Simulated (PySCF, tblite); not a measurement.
# C₂H₁₀BrClSi₄: geometry, infrared bands and NMR shifts

What infrared bands and NMR shifts should C₂H₁₀BrClSi₄ (`CC[Si@@]1(Br)[SiH2][SiH2][Si@H]1Cl`) show?

Computed with tblite 0.8.0 and PySCF 2.14.0, with density-fitted response routines of our own, on a single molecule in the gas phase. Atoms count from 0, in the outputs and in this text.

### 1 Starting geometry

18 atoms, charge 0, multiplicity 1; geometry from: force field or distance geometry start.

Bonds of the start (Å): C0–C1 1.51, C1–Si2 1.86, Si2–Br3 2.28, Si2–Si4 2.23, Si4–Si5 2.22, Si5–Si6 2.22, Si6–Cl7 2.08, Si6–Si2 2.20, C0–H8 1.11, C0–H9 1.11, C0–H10 1.13, C1–H11 1.12, C1–H12 1.09, Si4–H13 1.49, Si4–H14 1.47, Si5–H15 1.48, Si5–H16 1.47, Si6–H17 1.47.

### 2 Optimising the geometry with GFN2-xTB

The job: settings as JSON, then the geometry in Å.

```
{"job": {"kind": "relax", "xc": "GFN2-xTB", "basis": "xTB"}, "charge": 0, "multiplicity": 1}
C     -2.236600    -0.823000     0.263500
C     -1.838300     0.364400    -0.585500
Si    -0.011300     0.413900    -0.945500
Br     0.363100     1.100600    -3.085300
Si     1.097300     1.705400     0.489000
Si     2.534600     0.044900     0.807100
Si     1.184000    -1.321300    -0.299100
Cl     0.270400    -2.643600     1.019300
H     -2.053100    -1.789300    -0.240900
H     -1.842300    -0.784600     1.302200
H     -3.359200    -0.751900     0.373500
H     -2.123800     1.268300     0.009200
H     -2.398200     0.287200    -1.518100
H      1.672300     2.906700    -0.172700
H      0.312300     2.025900     1.684000
H      2.773500    -0.291100     2.227500
H      3.792200     0.293900     0.078200
H      1.854400    -2.000100    -1.418000
```

Run with:

```console
> OMP_NUM_THREADS=1 python probes_run.py task.json out
```

One launch serves the whole session: the jobs run in the order shown.

The program printed:

```text
step      E/eV     max force
  0    -678.13505    3.615
  1    -678.56729    1.100
  2    -678.67563    0.722
  3    -678.76375    0.679
  4    -678.86703    0.865
  5    -678.95174    0.818
  6    -679.00771    0.523
  7    -679.05328    0.423
  8    -679.09448    0.512
  9    -679.13212    0.499
 10    -679.16419    0.407
 11    -679.18093    0.237
 12    -679.18793    0.235
 13    -679.19210    0.170
 14    -679.19603    0.159
 15    -679.19987    0.118
 16    -679.20292    0.127
 17    -679.20549    0.129
 18    -679.20823    0.151
 19    -679.21134    0.153
 20    -679.21440    0.114
 21    -679.21663    0.105
 22    -679.21797    0.082
 23    -679.21912    0.102
 24    -679.22065    0.122
 25    -679.22258    0.113
 26    -679.22464    0.143
 27    -679.22641    0.141
 28    -679.22782    0.100
 29    -679.22900    0.066
 30    -679.22993    0.065
 31    -679.23062    0.086
 32    -679.23124    0.077
 33    -679.23198    0.071
 34    -679.23287    0.082
 35    -679.23378    0.080
 36    -679.23449    0.075
 37    -679.23499    0.051
 38    -679.23538    0.046
 39    -679.23580    0.054
 40    -679.23633    0.066
 41    -679.23702    0.074
 42    -679.23780    0.068
 43    -679.23849    0.057
 44    -679.23903    0.050
 45    -679.23953    0.062
 46    -679.24015    0.076
 47    -679.24090    0.078
 48    -679.24166    0.068
 49    -679.24233    0.066
 50    -679.24294    0.065
 51    -679.24353    0.054
 52    -679.24403    0.059
 53    -679.24441    0.056
 54    -679.24474    0.044
 55    -679.24511    0.054
 56    -679.24554    0.053
 57    -679.24598    0.060
 58    -679.24645    0.063
 59    -679.24706    0.069
 60    -679.24791    0.103
 61    -679.24903    0.116
 62    -679.25029    0.112
 63    -679.25144    0.089
 64    -679.25240    0.076
 65    -679.25325    0.072
 66    -679.25379    0.087
 67    -679.25470    0.077
 68    -679.25549    0.065
 69    -679.25693    0.062
 70    -679.25790    0.067
 71    -679.25932    0.061
 72    -679.25857    0.177
 73    -679.26091    0.087
 74    -679.26159    0.076
 75    -679.26238    0.148
 76    -679.26436    0.071
 77    -679.26517    0.076
 78    -679.26915    0.109
 79    -679.27023    0.068
 80    -679.27125    0.067
 81    -679.27223    0.059
 82    -679.27319    0.065
 83    -679.27397    0.064
 84    -679.27470    0.069
 85    -679.27553    0.094
 86    -679.27661    0.073
 87    -679.27761    0.083
 88    -679.27829    0.054
 89    -679.27867    0.038
 90    -679.27894    0.043
 91    -679.27935    0.053
 92    -679.28006    0.062
 93    -679.28111    0.075
 94    -679.28243    0.076
 95    -679.28376    0.072
 96    -679.28466    0.072
 97    -679.28492    0.117
 98    -679.28593    0.054
 99    -679.28636    0.041
100    -679.28669    0.035
101    -679.28692    0.041
102    -679.28726    0.052
103    -679.28768    0.048
104    -679.28804    0.040
105    -679.28826    0.049
106    -679.28844    0.036
107    -679.28866    0.038
108    -679.28889    0.028
109    -679.28916    0.036
110    -679.28942    0.039
111    -679.28967    0.045
112    -679.28992    0.039
113    -679.29016    0.042
114    -679.29032    0.029
115    -679.29045    0.022
116    -679.29059    0.029
117    -679.29077    0.025
118    -679.29094    0.030
119    -679.29108    0.028
120    -679.29117    0.020
121    -679.29126    0.020
122    -679.29140    0.024
123    -679.29159    0.031
124    -679.29182    0.042
125    -679.29203    0.036
126    -679.29217    0.030
127    -679.29225    0.023
128    -679.29230    0.015
129    -679.29234    0.015
130    -679.29237    0.012
131    -679.29240    0.013
132    -679.29245    0.017
133    -679.29252    0.019
134    -679.29258    0.017
135    -679.29262    0.012
136    -679.29265    0.015
137    -679.29268    0.013
138    -679.29272    0.014
139    -679.29277    0.014
140    -679.29283    0.015
141    -679.29287    0.013
142    -679.29290    0.011
143    -679.29292    0.010
144    -679.29294    0.011
145    -679.29296    0.010
146    -679.29298    0.008
```

Relaxation path: (not every step is listed)

| step | energy from step 0 (eV) | largest force (eV/Å) |
| --- | --- | --- |
| 0 | 0.0000 | 3.6148 |
| 1 | -0.4322 | 1.1004 |
| 2 | -0.5406 | 0.7218 |
| 3 | -0.6287 | 0.6786 |
| 4 | -0.7320 | 0.8647 |
| 5 | -0.8167 | 0.8176 |
| 6 | -0.8727 | 0.5233 |
| 7 | -0.9182 | 0.4227 |
| 8 | -0.9594 | 0.5116 |
| 21 | -1.0816 | 0.1052 |
| 34 | -1.0978 | 0.0816 |
| 47 | -1.1059 | 0.0779 |
| 60 | -1.1129 | 0.1026 |
| 73 | -1.1259 | 0.0871 |
| 86 | -1.1416 | 0.0726 |
| 99 | -1.1513 | 0.0409 |
| 112 | -1.1549 | 0.0394 |
| 125 | -1.1570 | 0.0365 |
| 138 | -1.1577 | 0.0140 |
| 141 | -1.1578 | 0.0134 |
| 142 | -1.1579 | 0.0112 |
| 143 | -1.1579 | 0.0104 |
| 144 | -1.1579 | 0.0109 |
| 145 | -1.1579 | 0.0102 |
| 146 | -1.1579 | 0.0081 |

Distances of close pairs at the start and the end, largest changes first:

| bond | before (Å) | after (Å) | change (Å) |
| --- | --- | --- | --- |
| Si2–Si6 | 2.204 | 2.385 | +0.181 |
| Si2–Si4 | 2.226 | 2.391 | +0.165 |
| Si5–Si6 | 2.217 | 2.371 | +0.154 |
| Si4–Si5 | 2.219 | 2.365 | +0.146 |
| C1–Si2 | 1.863 | 1.911 | +0.048 |
| C0–H10 | 1.130 | 1.089 | -0.042 |
| C1–H11 | 1.119 | 1.094 | -0.025 |
| C0–H9 | 1.112 | 1.089 | -0.023 |

The end geometry stands in the next job.

### 3 Vibrational analysis with GFN2-xTB

The job: settings as JSON, then the geometry in Å.

```
{"job": {"kind": "ir", "xc": "GFN2-xTB", "basis": "xTB"}, "charge": 0, "multiplicity": 1}
C     -2.433686    -0.423918     0.492216
C     -1.982983     0.114634    -0.858705
Si    -0.088695     0.364620    -0.902584
Br     0.235962     1.266599    -2.986652
Si     1.072948     1.660724     0.736966
Si     2.744804    -0.010829     0.805280
Si     1.452244    -1.428878    -0.587599
Cl     0.548513    -2.896447     0.552275
H     -1.970593    -1.386316     0.697985
H     -2.159664     0.261382     1.292503
H     -3.513738    -0.557275     0.516445
H     -2.494856     1.059273    -1.063276
H     -2.290822    -0.579237    -1.645903
H      1.452849     3.024378     0.357367
H      0.281774     1.850017     1.961648
H      3.116118    -0.514044     2.132253
H      4.018161     0.394402     0.198688
H      2.002901    -2.192768    -1.710562
```

The program printed:

```text
mode    cm-1     km/mol
  1      28.3      1.25
  2      56.9      4.28
  3      62.0      1.16
  4      79.1      3.45
  5      86.1      0.22
  6      93.4      4.65
  7     119.9      5.21
  8     125.1      4.18
  9     208.9      3.97
 10     238.9      0.60
 11     249.8      0.15
 12     286.6     23.78
 13     312.5      2.91
 14     337.0     11.09
 15     341.1      3.07
 16     360.7      4.84
 17     380.5     23.01
 18     405.0     50.92
 19     423.1     22.47
 20     450.4     38.81
 21     460.9     28.52
 22     478.7      6.85
 23     562.1    367.04
 24     597.5    388.45
 25     623.7     99.90
 26     701.2     48.95
 27     717.2     58.37
 28     802.5    249.70
 29     827.7    251.95
 30     969.6      7.68
 31    1017.4      9.24
 32    1076.9     11.99
 33    1229.6      1.11
 34    1271.5      5.10
 35    1426.9      3.19
 36    1466.8      1.47
 37    1509.6      3.83
 38    1515.5      3.56
 39    2171.5    133.21
 40    2181.9    130.97
 41    2200.3    482.51
 42    2207.4    179.36
 43    2222.7    294.02
 44    2940.3     15.38
 45    2955.4     27.95
 46    3018.4     34.96
 47    3025.4     28.94
 48    3040.9     11.78
```

Which atoms move in the most intense modes:

| cm⁻¹ | km/mol | atoms |
| --- | --- | --- |
| 562 | 367.0 | H17 31 %, H16 19 %, H15 17 %, H13 10 % |
| 598 | 388.4 | H14 28 %, H13 20 %, H16 19 %, H15 14 % |
| 802 | 249.7 | H15 27 %, H16 27 %, H14 21 %, H13 20 % |
| 828 | 251.9 | H13 27 %, H14 27 %, H15 20 %, H16 20 % |
| 2172 | 133.2 | H14 85 % |
| 2200 | 482.5 | H16 49 %, H15 30 % |
| 2207 | 179.4 | H15 55 %, H16 39 % |
| 2223 | 294.0 | H13 88 % |

### 4 NMR shieldings: PBE0/pcSseg-1

The job, as its differences from that of step 3:

```diff
@@ -1,2 +1,2 @@
-{"job": {"kind": "ir", "xc": "GFN2-xTB", "basis": "xTB"}, "charge": 0, "multiplicity": 1}
+{"job": {"kind": "nmr", "xc": "PBE0", "basis": "pcSseg-1"}, "charge": 0, "multiplicity": 1}
 C     -2.433686    -0.423918     0.492216
```

With the program's defaults for keys left out, this is: GIAO PBE0/pcSseg-1 NMR shielding, non-relativistic, gas phase.

The program printed:

```text
coarse grid: 74376 points
cycle   1  E = -4273.2249903350  dE = -7.671e-01  |g| = 7.842e-01  |ddm| = 4.111e+00
cycle   2  E = -4273.2018917948  dE =  2.310e-02  |g| = 5.913e-01  |ddm| = 1.159e+00
cycle   3  E = -4273.2718798601  dE = -6.999e-02  |g| = 1.967e-01  |ddm| = 9.531e-01
cycle   4  E = -4273.2829806452  dE = -1.110e-02  |g| = 3.228e-02  |ddm| = 2.895e-01
cycle   5  E = -4273.2831385781  dE = -1.579e-04  |g| = 7.357e-03  |ddm| = 4.052e-02
cycle   6  E = -4273.2831516770  dE = -1.310e-05  |g| = 1.685e-03  |ddm| = 1.113e-02
cycle   7  E = -4273.2831524656  dE = -7.886e-07  |g| = 6.073e-04  |ddm| = 3.574e-03
final grid: 148664 points
cycle   8  E = -4273.2831535568  dE =  3.098e-08  |g| = 7.748e-04  |ddm| = 2.958e-03
cycle   9  E = -4273.2831533724  dE =  1.844e-07  |g| = 1.103e-03  |ddm| = 3.012e-03
cycle  10  E = -4273.2831537488  dE = -3.765e-07  |g| = 6.549e-05  |ddm| = 1.703e-03
cycle  11  E = -4273.2831537499  dE = -1.110e-09  |g| = 4.696e-06  |ddm| = 1.151e-04
cycle  12  E = -4273.2831537499  dE =  5.457e-12  |g| = 2.653e-06  |ddm| = 1.165e-05
converged SCF energy = -4273.2831537499

GIAO shielding tensors (ppm)
atom      isotropic    diamagn.    paramagn.     s11        s22        s33       span
  0 C      175.875     248.449     -72.574    169.779    171.712    186.133     16.354
  1 C      161.335     252.265     -90.929    145.282    159.511    179.213     33.931
  2 Si     301.517     878.168    -576.651    268.084    295.122    341.343     73.259
  3 Br    2669.084    3125.384    -456.300   2565.568   2664.013   2777.672    212.104
  4 Si     436.960     880.378    -443.419    391.239    428.524    491.116     99.877
  5 Si     442.427     880.142    -437.715    401.751    435.196    490.335     88.583
  6 Si     328.866     878.495    -549.629    277.172    340.438    368.988     91.816
  7 Cl    1030.400    1149.346    -118.946    948.512   1064.945   1077.743    129.232
  8 H       30.195      31.093      -0.899     23.865     30.303     36.417     12.552
  9 H       30.539      31.206      -0.667     26.001     30.006     35.609      9.608
 10 H       30.249      27.964       2.286     24.914     27.177     38.657     13.743
 11 H       30.033      30.442      -0.408     24.750     30.264     35.086     10.337
 12 H       29.789      30.507      -0.718     25.508     29.717     34.141      8.633
 13 H       27.590      29.072      -1.483     23.766     25.541     33.462      9.695
 14 H       27.299      29.376      -2.077     23.844     25.480     32.573      8.729
 15 H       27.584      28.485      -0.901     23.933     25.003     33.818      9.885
 16 H       27.466      28.765      -1.299     24.385     24.636     33.377      8.991
 17 H       25.356      28.613      -3.257     21.546     24.715     29.806      8.260
```

Wall time 2.1 min (1 thread of Arm Neoverse N1, shared host); peak memory 1.1 GiB.

Shifts follow as δ = σ(reference) − σ, with reference shieldings (ppm) from runs at the same level and on the same kind of geometry: ¹H TMS 31.72, ¹³C TMS 186.9, ²⁹Si TMS 349.2, ³⁵Cl HCl 950, ⁷⁹Br HBr 2622. The references are single molecules in the gas phase. Atoms listed in one row are averaged.

| atoms | environment | σ (ppm) | δ (ppm) | δ scaled to CDCl3 |
| --- | --- | --- | --- | --- |
| C1 | sp3 CH2 bonded to Si | 161.3 | 25.6 | 23.1 |
| C0 | methyl carbon | 175.9 | 11.1 | 8.9 |
| H17 | hydrogen on a silicon bonded to Cl, 2 Si, in a 4-membered ring | 25.36 | 6.36 | – |
| H14 | hydrogen on a silicon bonded to 2 Si, in a 4-membered ring | 27.30 | 4.42 | – |
| H16 | hydrogen on a silicon bonded to 2 Si, in a 4-membered ring | 27.47 | 4.25 | – |
| H15 | hydrogen on a silicon bonded to 2 Si, in a 4-membered ring | 27.58 | 4.13 | – |
| H13 | hydrogen on a silicon bonded to 2 Si, in a 4-membered ring | 27.59 | 4.13 | – |
| H12 | hydrogen on an sp3 CH2 bonded to Si | 29.79 | 1.93 | 1.92 |
| H11 | hydrogen on an sp3 CH2 bonded to Si | 30.03 | 1.68 | 1.69 |
| H8, H9, H10 | hydrogen on a methyl carbon | 30.33 | 1.39 | 1.42 |
| Si2 | silicon bonded to C, Br, 2 Si, in a 4-membered ring | 301.5 | 47.6 | – |
| Si6 | silicon bonded to Cl, 2 Si, H, in a 4-membered ring | 328.9 | 20.3 | – |
| Si4 | silicon bonded to 2 Si, 2 H, in a 4-membered ring | 437.0 | -87.8 | – |
| Si5 | silicon bonded to 2 Si, 2 H, in a 4-membered ring | 442.4 | -93.3 | – |
| Br3 | bromine bonded to Si | 2669 | -47 | – |
| Cl7 | chlorine bonded to Si | 1030 | -81 | – |

The scaled column applies a straight-line fit of computed shieldings to shifts measured in CDCl3, with any fitted terms for Cl, Br or S neighbours (root-mean-square error 0.16 ppm for H, 1.9 ppm for C).

Charges from the same density, by scheme (e):

| atoms | Mulliken | IAO | Hirshfeld | ESP fit |
| --- | --- | --- | --- | --- |
| C0 | -0.30 | -0.41 | -0.12 | -0.08 |
| C1 | -0.53 | -0.50 | -0.15 | 0.07 |
| Si2 | 0.37 | 0.45 | 0.20 | -0.04 |
| Br3 | -0.38 | -0.28 | -0.15 | -0.17 |
| Si4 | 0.12 | 0.15 | 0.14 | 0.18 |
| Si5 | 0.06 | 0.15 | 0.15 | 0.01 |
| Si6 | 0.29 | 0.38 | 0.19 | 0.25 |
| Cl7 | -0.32 | -0.32 | -0.13 | -0.19 |

Mayer bond orders: C0–C1 1.05, C1–Si2 0.93, Si2–Br3 0.84, Si2–Si4 0.83, Si4–Si5 0.87, Si5–Si6 0.84, Si6–Cl7 0.89, Si6–Si2 0.78.

Ring of atoms Si2, Si4, Si5, Si6: NICS(0) 1.8, NICS(1) -0.8, NICS(1)zz 4.5 ppm (means of both faces).

### 5 Results

| quantity | value |
| --- | --- |
| strongest single infrared mode (GFN2-xTB) | 2200 cm⁻¹, 483 km/mol |
| zero-point energy (GFN2-xTB) | 68.4 kcal/mol |
| ¹³C shifts against TMS (PBE0/pcSseg-1) | 25.6, 11.1 ppm |
| ¹H shifts against TMS (PBE0/pcSseg-1, means over atoms taken as alike) | 6.36, 4.42, 4.25, 4.13, 4.13, 1.93, 1.68, 1.39 ppm |
| ²⁹Si shifts against TMS (PBE0/pcSseg-1) | 47.6, 20.3, -87.8, -93.3 ppm |
| ⁷⁹Br shifts against HBr (PBE0/pcSseg-1) | -47 ppm |
| ³⁵Cl shifts against HCl (PBE0/pcSseg-1) | -81 ppm |

What this shows: Relaxing lowered the energy by 1.158 eV in 146 steps; the close pair that moved most is Si2–Si6, from 2.204 to 2.385 Å. No mode is imaginary among the 48: a minimum at this level. The strongest single mode, at 2200 cm⁻¹, moves mainly H16 and H15. GFN2-xTB is a fitted tight-binding method: band positions and strengths are rough. Its intensities can rank the bands wrongly. At PBE0/pcSseg-1: The widest tensor belongs to Br3: span 212 ppm, with a paramagnetic part of -456 ppm. Spin-orbit coupling is left out, which matters for shieldings and couplings at and beside the heavy atoms.
